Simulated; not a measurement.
# ILi: atomisation energy in Python

How much energy holds ILi together? Wanted for ILi: an atomisation energy.

Program: an electronic-structure code, driven from Python. Level of theory: B3LYP+D3(BJ)/x2c-TZVPPall. These are calculated values, not measurements.

## 1. The system

Bond lengths: Li1–I2 2.612 Å.

ili.xyz, read by the script:

```xyz
2

Li    1.30610    0.00000    0.00000
I    -1.30610    0.00000    0.00000
```

## 2. Script

tae_ili.py

```python
"""Energy to split ILi into its atoms."""

from collections import Counter

import dft


def single_point(molecule, charge=0, unpaired=0):
    calc = (
        molecule.calculation()
        .basis(gaussian="x2c-TZVPPall")
        .functional("b3lyp", dispersion="d3bj")
    )
    if charge:
        calc = calc.charge(charge)
    if unpaired:
        calc = calc.spin("collinear", total=unpaired)
    report = calc.run(threads=1).report
    if report["published_state_doubts"]:
        print("  doubts:", report["published_state_doubts"])
    return report["free_energy_ev"]


def main() -> None:
    molecule = dft.Crystal.molecule_from_extxyz("ili.xyz")

    # unpaired electrons of the ground-state atoms
    unpaired = {"Li": 1, "I": 1}
    counts = Counter(site.symbol for site in molecule.cartesian_sites)
    atom_energy = {s: single_point(dft.Crystal.molecule().atom(s, (0, 0, 0)), 0, unpaired[s]) for s in counts}
    whole = single_point(molecule, 0, 0)
    for s, e in atom_energy.items():
        print(f"{s:2s} x{counts[s]}  {e:14.5f} eV")
    print(f"ILi: {whole:.5f} eV")
    split = sum(counts[s] * e for s, e in atom_energy.items()) - whole
    print(f"atomisation energy (no zero-point term): {23.060548 * split:.1f} kcal/mol, {split / sum(counts.values()):.3f} eV an atom")


if __name__ == "__main__":
    main()
```

## 3. The calls as engine input

The package turns the script's settings into the engine's input (first run):

```yaml
crystal:
  periodic: [false, false, false]
  atoms:
    - { symbol: Li, position_ang: [0.0, 0.0, 0.0] }
basis:
  gaussian:
    orbitals: x2c-TZVPPall
hamiltonian:
  xc: b3lyp
  dispersion: d3bj
magnetization:
  spin_polarized: true
  initial_magnetization: 1.0
```

## 4. Launch

Command:

```bash
$ python tae_ili.py
```

Standard output:

```text
Li x1      -203.90848 eV
I  x1   -193632.03851 eV
ILi: -193839.55506 eV
atomisation energy (no zero-point term): 83.2 kcal/mol, 1.804 eV an atom
```

Wall time 5 s (1 thread of Arm Neoverse V2, shared host); peak memory 0.21 GiB.

## 5. What changed from run to run

The engine's inputs for the other runs:

Run 2, against run 1:

```diff
@@ -4 +4 @@
-    - { symbol: Li, position_ang: [0.0, 0.0, 0.0] }
+    - { symbol: I, position_ang: [0.0, 0.0, 0.0] }
```

Run 3, against run 1:

```diff
@@ -4 +4,2 @@
-    - { symbol: Li, position_ang: [0.0, 0.0, 0.0] }
+    - { symbol: Li, position_ang: [1.3061, 0.0, 0.0] }
+    - { symbol: I, position_ang: [-1.3061, 0.0, 0.0] }
@@ -11,3 +11,0 @@
-magnetization:
-  spin_polarized: true
-  initial_magnetization: 1.0
```

## 6. What each run gave

One row for each of the 3 runs:

```csv
run,system,unpaired or total moment,energy (eV),<S²>,SCF cycles,CPU time (s)
1,Li,1,-203.9085,0.75,9,0.18
2,I,1,-193632.0385,0.75,26,2.3
3,ILi,not set,-193839.5551,0.00,13,2.1
```

Totals carry meaning only in balanced differences at one level of theory.

## 7. What came out

| quantity | value |
| --- | --- |
| atomisation energy, no zero point | 83.2 kcal/mol |
| runs compared | 3 |

In words: Zero-point motion and spin-orbit terms of the atoms are left out, and both would lower it. 83.2 kcal/mol from the electronic energies, without the zero-point term. What to keep in mind:
- The geometry is a force-field or estimated start, not a minimum of this method, and the basis set is short of its limit. All parts are taken at fixed geometry, without zero-point energy.
- b3lyp holds the VWN-RPA fit, as in Gaussian; the form of ORCA and Turbomole is b3lyp5.
- The spin-orbit lowering of heavy atoms is left out.
